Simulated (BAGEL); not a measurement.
**C2H2BF (SMILES C#CBF) at HF/6-31G(d) (density fitting with qzvpp-jkfit, spherical functions)**

What is the vertical electron affinity of C2H2BF at HF/6-31G* (density fitting with qzvpp-jkfit, spherical functions)? 

The results are computed with BAGEL 1.2.2.

21 further runs of the same task are left out: 21 set aside as unsound or not needed.

## (1) Starting point

The species is C2H2BF (6 atoms), meant as a singlet with charge 0. SMILES: `C#CBF`. The coordinates come from a PBE0-D4/def2-TZVP relaxation.

Bond lengths: C1–C2 1.206 Å, C2–B3 1.520 Å, B3–F4 1.320 Å, C1–H5 1.066 Å, B3–H6 1.195 Å. Angles: C1–C2–B3 177.2°, C2–B3–F4 119.6°, C2–C1–H5 179.5°, C2–B3–H6 122.2°, F4–B3–H6 118.2°.

## (2) The energy at HF/6-31G(d) (density fitting with qzvpp-jkfit, spherical functions)

input.json reads:

```json
{ "bagel" : [

{
  "title" : "molecule",
  "basis" : "6-31gs.json",
  "df_basis" : "qzvpp-jkfit",
  "angstrom" : true,
  "geometry" : [
    { "atom" : "C", "xyz" : [   -0.021100,    0.988400,   -1.258500 ] },
    { "atom" : "C", "xyz" : [    0.000900,    0.222400,   -0.327200 ] },
    { "atom" : "B", "xyz" : [    0.026000,   -0.684600,    0.891800 ] },
    { "atom" : "F", "xyz" : [    0.064900,   -1.994400,    0.729000 ] },
    { "atom" : "H", "xyz" : [   -0.040400,    1.658500,   -2.087600 ] },
    { "atom" : "H", "xyz" : [    0.011700,   -0.254300,    2.006400 ] }
  ]
},
{ "title" : "hf" },
{ "title" : "print", "file" : "orbitals.molden", "orbitals" : true }

]}
```

The basis set 6-31G* is read from a file made from the Basis Set Exchange's data (not shown).

Started as:

```bash
$ BAGEL_NUM_THREADS=1 BAGEL input.json > input.out
```

What it wrote:

```text
* using 1 threads per process

  ===============================================================
  ===============================================================

  *** Geometry ***

  { "atom" : "C", "xyz" : [     -0.039873,      1.867805,     -2.378220 ] },
  { "atom" : "C", "xyz" : [      0.001701,      0.420275,     -0.618318 ] },
  { "atom" : "B", "xyz" : [      0.049133,     -1.293707,      1.685258 ] },
  { "atom" : "F", "xyz" : [      0.122643,     -3.768870,      1.377610 ] },
  { "atom" : "H", "xyz" : [     -0.076345,      3.134111,     -3.944992 ] },
  { "atom" : "H", "xyz" : [      0.022110,     -0.480557,      3.791546 ] },

  Number of auxiliary basis functions:      338

  Since a DF basis is specified, we compute 2- and 3-index integrals:
    o Being stored without compression. Storage requirement is 0.010 GB

  Number of basis functions:       60
  Number of electrons      :       28

    * METHOD: MOLECULE                             0.14

  *** RHF ***

  === Nuclear Repulsion ===
    82.5902523211

      * DIIS with orbital gradients will be used.

  === RHF iteration (6-31gs.json) ===
      0       -200.87947429          0.02250582           0.04
      1       -200.98153729          0.01231970           0.03
      2       -201.01474224          0.00218657           0.03
      3       -201.01615713          0.00048697           0.03
      4       -201.01623086          0.00011706           0.04
      5       -201.01624247          0.00006353           0.03
      6       -201.01624586          0.00004287           0.03
      7       -201.01624738          0.00001799           0.03
      8       -201.01624778          0.00000479           0.03
      9       -201.01624780          0.00000133           0.03
     10       -201.01624780          0.00000051           0.03
     11       -201.01624780          0.00000014           0.03
     12       -201.01624780          0.00000006           0.03
     13       -201.01624780          0.00000003           0.03
     14       -201.01624780          0.00000002           0.03
     15       -201.01624780          0.00000001           0.03
    * SCF iteration converged.

    * Permanent dipole moment:
           (    0.018025,    -0.611830,     0.270863) a.u.

    * METHOD: HF                                   0.69

    * METHOD: PRINT                                0.01

  ===============================================================
```

Run time: 1.1 s. Hardware: 1 thread of Intel Xeon Platinum 8488C (Sapphire Rapids), shared host.

## (3) The doublet anion

job.json reads:

```json
{ "bagel" : [

{
  "title" : "molecule",
  "basis" : "6-31gs.json",
  "df_basis" : "qzvpp-jkfit",
  "angstrom" : true,
  "geometry" : [
    { "atom" : "C", "xyz" : [   -0.021100,    0.988400,   -1.258500 ] },
    { "atom" : "C", "xyz" : [    0.000900,    0.222400,   -0.327200 ] },
    { "atom" : "B", "xyz" : [    0.026000,   -0.684600,    0.891800 ] },
    { "atom" : "F", "xyz" : [    0.064900,   -1.994400,    0.729000 ] },
    { "atom" : "H", "xyz" : [   -0.040400,    1.658500,   -2.087600 ] },
    { "atom" : "H", "xyz" : [    0.011700,   -0.254300,    2.006400 ] }
  ]
},
{
  "title" : "uhf",
  "charge" : -1,
  "nopen" : 1
},
{
  "title" : "print",
  "file" : "orbitals.molden",
  "orbitals" : true
}

]}
```

The basis set 6-31G* is read from a file made from the Basis Set Exchange's data (not shown).

Started as:

```bash
$ BAGEL_NUM_THREADS=1 BAGEL job.json > job.out
```

What it wrote:

```text
* using 1 threads per process

  ===============================================================
  ===============================================================

  *** Geometry ***

  { "atom" : "C", "xyz" : [     -0.039873,      1.867805,     -2.378220 ] },
  { "atom" : "C", "xyz" : [      0.001701,      0.420275,     -0.618318 ] },
  { "atom" : "B", "xyz" : [      0.049133,     -1.293707,      1.685258 ] },
  { "atom" : "F", "xyz" : [      0.122643,     -3.768870,      1.377610 ] },
  { "atom" : "H", "xyz" : [     -0.076345,      3.134111,     -3.944992 ] },
  { "atom" : "H", "xyz" : [      0.022110,     -0.480557,      3.791546 ] },

  Number of auxiliary basis functions:      338

  Since a DF basis is specified, we compute 2- and 3-index integrals:
    o Being stored without compression. Storage requirement is 0.010 GB

  Number of basis functions:       60
  Number of electrons      :       28

    * METHOD: MOLECULE                             0.17

  *** Open-shell HF ***

  === Nuclear Repulsion ===
    82.5902523211

      * DIIS with orbital gradients will be used.

  === UHF iteration (6-31gs.json) ===
      0       -200.77362659          0.04761041           0.06
      1       -200.91809833          0.02472992           0.06
      2       -200.94666038          0.01274287           0.06
      3       -200.95749412          0.00142960           0.06
      4       -200.95836480          0.00080297           0.05
      5       -200.95871337          0.00038230           0.05
      6       -200.95902143          0.00028827           0.06
      7       -200.95919118          0.00019501           0.06
      8       -200.95938914          0.00012030           0.06
      9       -200.95949177          0.00006789           0.05
     10       -200.95958570          0.00003247           0.06
     11       -200.95962116          0.00001841           0.05
     12       -200.95964242          0.00001341           0.05
     13       -200.95965588          0.00000947           0.05
     14       -200.95966848          0.00000502           0.05
     15       -200.95967073          0.00000179           0.05
     16       -200.95967094          0.00000100           0.05
     17       -200.95967104          0.00000057           0.05
     18       -200.95967110          0.00000037           0.05
     19       -200.95967113          0.00000031           0.07
     20       -200.95967115          0.00000027           0.06
     21       -200.95967115          0.00000024           0.06
     22       -200.95967115          0.00000020           0.05
     23       -200.95967115          0.00000013           0.05
     24       -200.95967115          0.00000006           0.05
     25       -200.95967115          0.00000003           0.05
     26       -200.95967115          0.00000002           0.05
     27       -200.95967115          0.00000001           0.05
     28       -200.95967115          0.00000001           0.05
     29       -200.95967115          0.00000001           0.05
     30       -200.95967115          0.00000001           0.05
     31       -200.95967115          0.00000001           0.06
    * SCF iteration converged.

    * S^2 (UHF) is 0.8430

    * Permanent dipole moment:
           (   -0.001883,     0.047317,     0.530677) a.u.

    * METHOD: UHF                                  1.92

    * METHOD: PRINT                                0.01

  ===============================================================
```

Run time: 2.4 s. Hardware: 1 thread of Intel Xeon Platinum 8488C (Sapphire Rapids), shared host.

## (4) Summary of results

Level: HF/6-31G* (density fitting with qzvpp-jkfit, spherical functions).

| quantity | value |
| --- | --- |
| singlet C2H2BF: total energy | -201.01625 Eh |
| singlet C2H2BF: dipole moment | 1.70 D |
| singlet C2H2BF: HOMO energy | -11.12 eV |
| singlet C2H2BF: LUMO energy | 2.38 eV |
| singlet C2H2BF: HOMO–LUMO gap | 13.50 eV |
| doublet anion: total energy | -200.95967 Eh |
| doublet anion: ⟨S²⟩ | 0.843 |
| vertical electron affinity (to the doublet anion) | -1.540 eV |

**Reading.** The anion lies 1.54 eV (36 kcal/mol) above the neutral: the electron isn't bound at this level, and such a value depends on the basis. Without diffuse functions anions come out too high. Hartree–Fock misses the correlation that binds many anions.
